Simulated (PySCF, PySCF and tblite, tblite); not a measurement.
# C6H12O: a path driven as ring inversion, and NMR exchange, part 2 of 3

PySCF and tblite. Atoms count from 0. Earlier steps stand in the parts before.

## (12) Shieldings, start: revPBE/pcSseg-1

Job settings and geometry (Å):

```
{"job": {"kind": "nmr", "xc": "revPBE", "basis": "pcSseg-1", "pop": false}, "charge": 0, "multiplicity": 1}
C     -0.278337    -1.372571    -0.292286
C      1.149122    -1.021790     0.130152
C      1.603452     0.353436    -0.352961
C      0.654680     1.489068     0.041808
O     -0.541377     1.455334    -0.707281
C     -1.630816     0.796429    -0.108414
C     -1.330314    -0.585305     0.491455
H     -0.401946    -1.184227    -1.359995
H     -0.437049    -2.439159    -0.117696
H      1.834380    -1.771268    -0.273175
H      1.218921    -1.066681     1.220533
H      1.671796     0.350145    -1.442577
H      2.595424     0.568725     0.049800
H      0.447240     1.470721     1.118401
H      1.128394     2.447258    -0.199960
H     -2.357782     0.701206    -0.919738
H     -2.071334     1.435909     0.674721
H     -2.270381    -1.139722     0.514544
H     -0.993876    -0.478256     1.525204
```

The log of the run:

```text
coarse grid: 15048 points
cycle   1  E = -310.7414041684  dE =  5.663e-01  |g| = 7.351e-01  |ddm| = 3.761e+00
cycle   2  E = -310.4553990341  dE =  2.860e-01  |g| = 1.368e+00  |ddm| = 2.598e+00
cycle   3  E = -310.8612169553  dE = -4.058e-01  |g| = 1.776e-01  |ddm| = 2.030e+00
cycle   4  E = -310.8666675876  dE = -5.451e-03  |g| = 7.434e-02  |ddm| = 2.183e-01
cycle   5  E = -310.8677909378  dE = -1.123e-03  |g| = 1.887e-02  |ddm| = 7.772e-02
cycle   6  E = -310.8678656559  dE = -7.472e-05  |g| = 3.131e-03  |ddm| = 2.055e-02
cycle   7  E = -310.8678675967  dE = -1.941e-06  |g| = 1.217e-03  |ddm| = 3.492e-03
final grid: 142920 points
cycle   8  E = -310.9348753253  dE = -7.426e-05  |g| = 2.125e-02  |ddm| = 5.255e-02
cycle   9  E = -310.9346381951  dE =  2.371e-04  |g| = 4.094e-02  |ddm| = 4.770e-02
cycle  10  E = -310.9349655471  dE = -3.274e-04  |g| = 3.273e-03  |ddm| = 3.368e-02
cycle  11  E = -310.9349678180  dE = -2.271e-06  |g| = 8.045e-04  |ddm| = 4.200e-03
cycle  12  E = -310.9349679634  dE = -1.454e-07  |g| = 1.186e-04  |ddm| = 9.562e-04
cycle  13  E = -310.9349679662  dE = -2.807e-09  |g| = 3.629e-05  |ddm| = 1.471e-04
cycle  14  E = -310.9349679665  dE = -2.887e-10  |g| = 1.249e-05  |ddm| = 4.279e-05
converged SCF energy = -310.9349679665

GIAO shielding tensors (ppm)
atom      isotropic    diamagn.    paramagn.     s11        s22        s33       span
  0 C      153.811     247.239     -93.428    143.717    155.538    162.179     18.462
  1 C      145.683     246.428    -100.745    135.858    149.105    152.087     16.229
  2 C      144.540     247.499    -102.959    136.176    145.601    151.842     15.667
  3 C      109.950     245.358    -135.408     74.787    102.789    152.274     77.487
  4 O      275.646     396.648    -121.002    248.363    266.970    311.604     63.241
  5 C      108.741     241.602    -132.861     77.787     95.903    152.534     74.747
  6 C      146.708     250.293    -103.585    130.972    142.062    167.090     36.119
  7 H       30.120      31.593      -1.473     27.704     27.989     34.665      6.961
  8 H       29.951      30.290      -0.338     24.072     28.912     36.870     12.799
  9 H       29.668      29.775      -0.107     24.882     28.260     35.862     10.979
 10 H       30.625      31.398      -0.773     26.876     29.074     35.923      9.047
 11 H       30.151      30.575      -0.424     26.492     28.502     35.459      8.967
 12 H       30.073      29.691       0.382     25.562     28.372     36.285     10.723
 13 H       28.414      31.127      -2.713     24.936     27.299     33.008      8.071
 14 H       27.625      28.655      -1.030     21.882     27.724     33.271     11.389
 15 H       27.825      29.154      -1.329     22.630     27.194     33.651     11.021
 16 H       27.640      28.643      -1.002     22.520     27.545     32.856     10.336
 17 H       29.848      30.374      -0.525     25.282     28.229     36.035     10.753
 18 H       30.129      32.481      -2.352     27.534     28.588     34.264      6.730
```

Wall time 37 s (1 thread of Arm Neoverse V1, shared host); peak memory 0.63 GiB.

This run: HOMO -5.46 eV, LUMO 0.71 eV; dipole 1.26 D.

## (13) Shieldings, saddle of leg 3: revPBE/pcSseg-1

Job settings and geometry (Å):

```
{"job": {"kind": "nmr", "xc": "revPBE", "basis": "pcSseg-1", "pop": false}, "charge": 0, "multiplicity": 1}
C     -0.194655    -1.571536    -0.000447
C      1.072351    -0.867643    -0.498837
C      1.410912     0.395951     0.289273
C      0.726932     1.591897    -0.381851
O     -0.542029     1.265424    -0.894850
C     -1.443394     0.805814     0.079115
C     -1.403419    -0.706207     0.430237
H     -0.516552    -2.252145    -0.790802
H      0.078861    -2.191306     0.857116
H      0.949911    -0.595029    -1.548295
H      1.895318    -1.582872    -0.436496
H      2.487517     0.570226     0.306802
H      1.072181     0.291358     1.321059
H      0.647958     2.435799     0.322241
H      1.302490     1.916371    -1.252403
H     -2.435050     1.042400    -0.319094
H     -1.306457     1.394528     0.998162
H     -2.295090    -1.167592     0.004234
H     -1.507786    -0.775439     1.514835
```

The log of the run:

```text
coarse grid: 15048 points
cycle   1  E = -310.7316499519  dE =  5.617e-01  |g| = 7.256e-01  |ddm| = 3.777e+00
cycle   2  E = -310.4427954195  dE =  2.889e-01  |g| = 1.368e+00  |ddm| = 2.639e+00
cycle   3  E = -310.8481177456  dE = -4.053e-01  |g| = 1.811e-01  |ddm| = 2.090e+00
cycle   4  E = -310.8537535080  dE = -5.636e-03  |g| = 7.686e-02  |ddm| = 2.312e-01
cycle   5  E = -310.8549600431  dE = -1.207e-03  |g| = 1.900e-02  |ddm| = 8.176e-02
cycle   6  E = -310.8550357898  dE = -7.575e-05  |g| = 2.902e-03  |ddm| = 2.060e-02
cycle   7  E = -310.8550374569  dE = -1.667e-06  |g| = 1.146e-03  |ddm| = 3.466e-03
final grid: 142920 points
cycle   8  E = -310.9216580433  dE = -6.891e-05  |g| = 2.041e-02  |ddm| = 5.304e-02
cycle   9  E = -310.9214407070  dE =  2.173e-04  |g| = 3.910e-02  |ddm| = 4.561e-02
cycle  10  E = -310.9217414524  dE = -3.007e-04  |g| = 3.167e-03  |ddm| = 3.250e-02
cycle  11  E = -310.9217436172  dE = -2.165e-06  |g| = 6.419e-04  |ddm| = 4.076e-03
cycle  12  E = -310.9217437073  dE = -9.014e-08  |g| = 1.079e-04  |ddm| = 7.866e-04
cycle  13  E = -310.9217437095  dE = -2.236e-09  |g| = 3.852e-05  |ddm| = 1.403e-04
cycle  14  E = -310.9217437099  dE = -3.323e-10  |g| = 1.105e-05  |ddm| = 4.346e-05
converged SCF energy = -310.9217437099

GIAO shielding tensors (ppm)
atom      isotropic    diamagn.    paramagn.     s11        s22        s33       span
  0 C      153.922     243.881     -89.960    131.786    162.349    167.629     35.843
  1 C      156.788     246.549     -89.761    142.659    160.856    166.848     24.189
  2 C      150.976     250.470     -99.494    137.616    149.843    165.470     27.854
  3 C      105.278     243.638    -138.361     74.857     91.817    149.158     74.301
  4 O      275.838     396.386    -120.548    254.325    281.186    292.003     37.678
  5 C      109.987     242.246    -132.259     67.286     99.611    163.063     95.777
  6 C      156.295     247.063     -90.768    130.385    165.265    173.234     42.850
  7 H       29.603      29.664      -0.061     24.149     28.778     35.881     11.731
  8 H       29.863      30.095      -0.232     24.503     29.460     35.626     11.123
  9 H       29.428      31.310      -1.883     26.533     28.000     33.751      7.218
 10 H       30.123      30.020       0.103     24.775     28.844     36.750     11.974
 11 H       30.097      30.489      -0.392     25.712     28.081     36.498     10.786
 12 H       30.065      32.606      -2.541     27.941     28.513     33.740      5.799
 13 H       27.960      29.144      -1.184     23.274     27.457     33.150      9.876
 14 H       27.881      29.468      -1.587     22.938     26.829     33.876     10.938
 15 H       27.316      28.654      -1.337     21.579     27.819     32.551     10.972
 16 H       28.103      30.071      -1.968     23.277     28.442     32.589      9.313
 17 H       29.774      30.023      -0.249     24.463     29.160     35.699     11.236
 18 H       30.045      30.809      -0.764     25.568     29.161     35.407      9.840
```

Wall time 43 s (1 thread of Arm Neoverse V1, shared host); peak memory 0.71 GiB.

Key values: HOMO -5.60 eV, LUMO 0.48 eV; dipole 1.17 D.

Orbitals, density, ELF and potential are computed afterwards from the orbital file.

Frontier orbitals at revPBE/pcSseg-1, with the share of their density that lies nearest to each atom:

| orbital | energy (eV) | lies on |
| --- | --- | --- |
| HOMO | -5.60 | O4 62 %; C6 7 %; H13 6 % |
| LUMO | 0.48 | H18 12 %; 4 H atoms about 9 % each; 4 H atoms about 6 % each |

ELF in a plane through or near 6 of the atoms.

Ten even steps from '0' (0.00) to '9' (1.00):
```
0000000000000000000000000000
0000000000000000000000000000
0000000000000000000000000000
0000000001100000000000000000
0000000057742000000110000000
0000000058875310004752000000
0000000013622531148973000000
0000034312614443468862000000
0001499975897323512343100000
0001599972263001587521000000
0000268766873013576410000000
0000000035326768975554100000
0000000146127823552476300000
0000000145645667830022000000
0000000011210699981000000000
0000000000000799993000000000
0000000000000389960000000000
0000000000000000000000000000
0000000000000000000000000000
0000000000000000000000000000
```
The map spans 10.2 Å across and 10.1 Å up, centred on the molecule. Atoms in the plane (x, y in Å): C0 (-1.1, -1.1), C1 (0.4, -1.4), C3 (1.6, 0.8), C5 (-0.7, 1.5), C6 (-1.6, 0.3), H10 (0.6, -2.4).

log10 of the density (e/Å³) in the same plane.

Ten even steps from ' ' (-4.0) to '@' (1.6):
```
                                                        
                                                        
                ......::......                          
            ....::----------::::::..........            
            ::--====++++++====------------::....        
          ..::--==++********++============--::....      
      ..::::--==++++**##%%##****++******++==--::..      
      ::--====++++**##@@@@##******######**++==::::      
    ..::--++****##########********%%@@##**++==--::      
    ..--==++**####%%##****++++****####**++++==::::      
    ..::--==++****####****++++****##****++==--::..      
      ..::--==++****######**########****++==--::..      
      ....::====**####%%######%%##**++++++==--::..      
        ..::--==++**********######**++====--::....      
          ::----==++++++++****####++==--::::..          
          ..::------======++******++==--::..            
            ....::::::::----======--::::..              
                      ....::::::::::..                  
                              ....                      
                                                        
```
The map spans 10.2 Å across and 10.1 Å up, centred on the molecule. Atoms in the plane (x, y in Å): C0 (-1.1, -1.1), C1 (0.4, -1.4), C3 (1.6, 0.8), C5 (-0.7, 1.5), C6 (-1.6, 0.3), H10 (0.6, -2.4).

On the surface of density 0.002 e/bohr³ the electrostatic potential runs from -1.42 V near O4 to 0.55 V near H12.

## (14) Single-point energy, saddle of leg 1: revPBE/pcSseg-1

Job settings and geometry (Å):

```
{"job": {"kind": "sp", "xc": "revPBE", "basis": "pcSseg-1", "pop": false}, "charge": 0, "multiplicity": 1}
C     -0.363844    -1.389841    -0.296130
C      1.133689    -1.094543    -0.156645
C      1.585393     0.372311     0.042735
C      0.585200     1.534938    -0.199640
O     -0.591915     1.235801    -0.904770
C     -1.628063     0.741347    -0.091182
C     -1.234879    -0.549479     0.635241
H     -0.679088    -1.201285    -1.323572
H     -0.512365    -2.452747    -0.094218
H      1.624194    -1.492816    -1.046750
H      1.512566    -1.666095     0.694304
H      2.444002     0.534133    -0.609957
H      1.949386     0.484861     1.065894
H      0.317196     1.988992     0.765683
H      1.085829     2.302998    -0.797363
H     -2.454171     0.549895    -0.780619
H     -1.944453     1.509834     0.632365
H     -2.142182    -1.086947     0.914179
H     -0.686495    -0.321358     1.550445
```

The log of the run:

```text
coarse grid: 15048 points
cycle   1  E = -310.7307271043  dE =  5.616e-01  |g| = 7.260e-01  |ddm| = 3.777e+00
cycle   2  E = -310.4420663556  dE =  2.887e-01  |g| = 1.367e+00  |ddm| = 2.635e+00
cycle   3  E = -310.8473287288  dE = -4.053e-01  |g| = 1.811e-01  |ddm| = 2.086e+00
cycle   4  E = -310.8529602164  dE = -5.631e-03  |g| = 7.678e-02  |ddm| = 2.309e-01
cycle   5  E = -310.8541638583  dE = -1.204e-03  |g| = 1.901e-02  |ddm| = 8.163e-02
cycle   6  E = -310.8542396873  dE = -7.583e-05  |g| = 2.919e-03  |ddm| = 2.060e-02
cycle   7  E = -310.8542413758  dE = -1.688e-06  |g| = 1.149e-03  |ddm| = 3.477e-03
final grid: 142920 points
cycle   8  E = -310.9216509170  dE = -6.568e-05  |g| = 2.069e-02  |ddm| = 4.868e-02
cycle   9  E = -310.9214271377  dE =  2.238e-04  |g| = 3.963e-02  |ddm| = 4.679e-02
cycle  10  E = -310.9217372091  dE = -3.101e-04  |g| = 3.255e-03  |ddm| = 3.324e-02
cycle  11  E = -310.9217394732  dE = -2.264e-06  |g| = 7.034e-04  |ddm| = 4.208e-03
cycle  12  E = -310.9217395827  dE = -1.095e-07  |g| = 1.130e-04  |ddm| = 8.657e-04
cycle  13  E = -310.9217395853  dE = -2.524e-09  |g| = 3.642e-05  |ddm| = 1.487e-04
cycle  14  E = -310.9217395856  dE = -3.035e-10  |g| = 1.123e-05  |ddm| = 4.580e-05
converged SCF energy = -310.9217395856
```

Run time: 26 s. Hardware: 1 thread of Arm Neoverse V1, shared host; peak memory 0.49 GiB.

This run: HOMO -5.60 eV, LUMO 0.48 eV; dipole 1.17 D.

Single-point energy, minimum 1: revPBE/pcSseg-1:

Job settings and geometry (Å):

```
{"job": {"kind": "sp", "xc": "revPBE", "basis": "pcSseg-1", "pop": false}, "charge": 0, "multiplicity": 1}
C     -0.295286    -1.386012    -0.397057
C      1.168490    -0.979207    -0.182934
C      1.334435     0.464952     0.290804
C      0.616500     1.487543    -0.590742
O     -0.739285     1.205765    -0.859068
C     -1.495538     0.760444     0.241558
C     -1.247855    -0.727499     0.600967
H     -0.611555    -1.103970    -1.401965
H     -0.377392    -2.471483    -0.313507
H      1.716083    -1.121496    -1.116574
H      1.621807    -1.631188     0.568200
H      2.395808     0.722132     0.303966
H      0.968131     0.555331     1.314766
H      0.699555     2.478395    -0.112662
H      1.087313     1.539517    -1.576261
H     -2.533224     0.896783    -0.074114
H     -1.318846     1.406723     1.112918
H     -2.200810    -1.258154     0.582411
H     -0.844212    -0.817448     1.610605
```

The log of the run:

```text
coarse grid: 15048 points
cycle   1  E = -310.7371284535  dE =  5.682e-01  |g| = 7.309e-01  |ddm| = 3.782e+00
cycle   2  E = -310.4472903277  dE =  2.898e-01  |g| = 1.373e+00  |ddm| = 2.595e+00
cycle   3  E = -310.8552242799  dE = -4.079e-01  |g| = 1.788e-01  |ddm| = 2.044e+00
cycle   4  E = -310.8606570098  dE = -5.433e-03  |g| = 7.724e-02  |ddm| = 2.237e-01
cycle   5  E = -310.8618713811  dE = -1.214e-03  |g| = 1.908e-02  |ddm| = 8.118e-02
cycle   6  E = -310.8619467510  dE = -7.537e-05  |g| = 3.159e-03  |ddm| = 2.028e-02
cycle   7  E = -310.8619487878  dE = -2.037e-06  |g| = 1.164e-03  |ddm| = 3.622e-03
final grid: 142920 points
cycle   8  E = -310.9295367928  dE = -9.539e-05  |g| = 1.987e-02  |ddm| = 6.040e-02
cycle   9  E = -310.9293300909  dE =  2.067e-04  |g| = 3.803e-02  |ddm| = 4.422e-02
cycle  10  E = -310.9296167271  dE = -2.866e-04  |g| = 3.123e-03  |ddm| = 3.131e-02
cycle  11  E = -310.9296187620  dE = -2.035e-06  |g| = 8.001e-04  |ddm| = 4.109e-03
cycle  12  E = -310.9296189025  dE = -1.405e-07  |g| = 1.195e-04  |ddm| = 9.245e-04
cycle  13  E = -310.9296189054  dE = -2.904e-09  |g| = 3.649e-05  |ddm| = 1.575e-04
cycle  14  E = -310.9296189057  dE = -2.931e-10  |g| = 1.253e-05  |ddm| = 4.660e-05
converged SCF energy = -310.9296189057
```

Run time: 26 s. Hardware: 1 thread of Arm Neoverse V1, shared host; peak memory 0.49 GiB.

This run: HOMO -5.53 eV, LUMO 0.62 eV; dipole 1.21 D.

[end of part 2 of 3]
